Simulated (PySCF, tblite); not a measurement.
**C₅H₁₅AlGeS: geometry, infrared bands and NMR shifts**

Wanted: the infrared bands and NMR shifts of C₅H₁₅AlGeS (`CCC[C@H]([CH2][GeH3])[S][AlH2]`), by calculation.

The runs use tblite 0.8.0 and PySCF 2.14.0, with density-fitted response routines of our own; the level of theory stands in each step. All values are computed, except where a source is named. Atoms count from 0, in the outputs and in this text.

## Step 1: Starting geometry

23 atoms, charge 0, multiplicity 1; geometry from: force field or distance geometry start.

Bonds of the start (Å): C0–C1 1.51, C1–C2 1.53, C2–C3 1.53, C3–C4 1.53, C4–Ge5 1.95, C3–S6 1.84, S6–Al7 2.29, C0–H8 1.11, C0–H9 1.11, C0–H10 1.11, C1–H11 1.12, C1–H12 1.10, C2–H13 1.11, C2–H14 1.12, C3–H15 1.13, C4–H16 1.12, C4–H17 1.11, Ge5–H18 1.56, Ge5–H19 1.56, Ge5–H20 1.55, Al7–H21 1.59, Al7–H22 1.60.

## Step 2: Relaxing the molecule with GFN2-xTB

Job settings and geometry (Å):

```
{"job": {"kind": "relax", "xc": "GFN2-xTB", "basis": "xTB"}, "charge": 0, "multiplicity": 1}
C     -2.835000    -1.689500    -0.816300
C     -1.352800    -1.523100    -0.568000
C     -0.894100    -0.074100    -0.752800
C      0.597300     0.130100    -0.467300
C      0.966800     1.614600    -0.411900
Ge     0.364900     2.475400     1.228800
S      1.590600    -0.703300    -1.765900
Al     3.469200    -1.081400    -0.511100
H     -3.421200    -1.060500    -0.108100
H     -3.093100    -1.393000    -1.853600
H     -3.138500    -2.749600    -0.670000
H     -1.131300    -1.851600     0.484900
H     -0.801900    -2.193600    -1.244700
H     -1.499800     0.567300    -0.077300
H     -1.124800     0.258200    -1.797000
H      0.823300    -0.333200     0.541600
H      0.536100     2.154400    -1.288300
H      2.069300     1.730400    -0.458900
H      0.876600     1.663200     2.453500
H      0.961400     3.910800     1.302200
H     -1.179700     2.575800     1.275500
H      4.608500     0.025600    -0.443500
H      3.603300    -2.425600     0.343700
```

Launch:

```console
> OMP_NUM_THREADS=1 python probes_run.py task.json out
```

One launch serves the whole session: the jobs run in the order shown.

**Question.** This job is followed by: GFN2-xTB harmonic vibrations, gas phase; GIAO PBE0/pcSseg-1 NMR shielding, non-relativistic, gas phase. What will the session give for the following? strongest single infrared mode (GFN2-xTB); zero-point energy (GFN2-xTB); ¹³C shifts against TMS (PBE0/pcSseg-1); ¹H shifts against TMS (PBE0/pcSseg-1, means over atoms taken as alike); ⁷³Ge shifts against GeMe4 (PBE0/pcSseg-1); ³³S shifts against CS2 (PBE0/pcSseg-1); ²⁷Al shifts against AlH4- (PBE0/pcSseg-1).

**Answer**, as computed:

| quantity | value |
| --- | --- |
| strongest single infrared mode (GFN2-xTB) | 756 cm⁻¹, 524 km/mol |
| zero-point energy (GFN2-xTB) | 109.3 kcal/mol |
| ¹³C shifts against TMS (PBE0/pcSseg-1) | 53.6, 48.5, 34.7, 27.2, 16.3 ppm |
| ¹H shifts against TMS (PBE0/pcSseg-1, means over atoms taken as alike) | 5.66, 3.62, 3.07, 2.86, 2.49, 1.81, 1.66, 1.16, 1.12, 0.23 ppm |
| ⁷³Ge shifts against GeMe4 (PBE0/pcSseg-1) | -233 ppm |
| ³³S shifts against CS2 (PBE0/pcSseg-1) | -84 ppm |
| ²⁷Al shifts against AlH4- (PBE0/pcSseg-1) | 188.7 ppm |

Over 296 steps the energy fell by 0.503 eV; of the close pairs, S6–Al7 changed most, 2.291 to 2.188 Å. All 63 modes are real, so the xTB geometry is a minimum. The strongest single mode, at 756 cm⁻¹, moves mainly H21 and H22. Unscaled tight-binding wavenumbers are off by several per cent, some by more. Its intensities can rank the bands wrongly. At PBE0/pcSseg-1: Shielding is most anisotropic at S6 (span 487 ppm, paramagnetic term -472 ppm). Spin-orbit coupling is left out, which matters for shieldings and couplings at and beside the heavy atoms.

Wall times with 23 atoms in the input: PBE0/pcSseg-1 NMR shielding in PySCF, 80 s, on one thread of Arm Neoverse V1. Time covers all that its run computed. The hosts were shared with other jobs, which can slow a run.
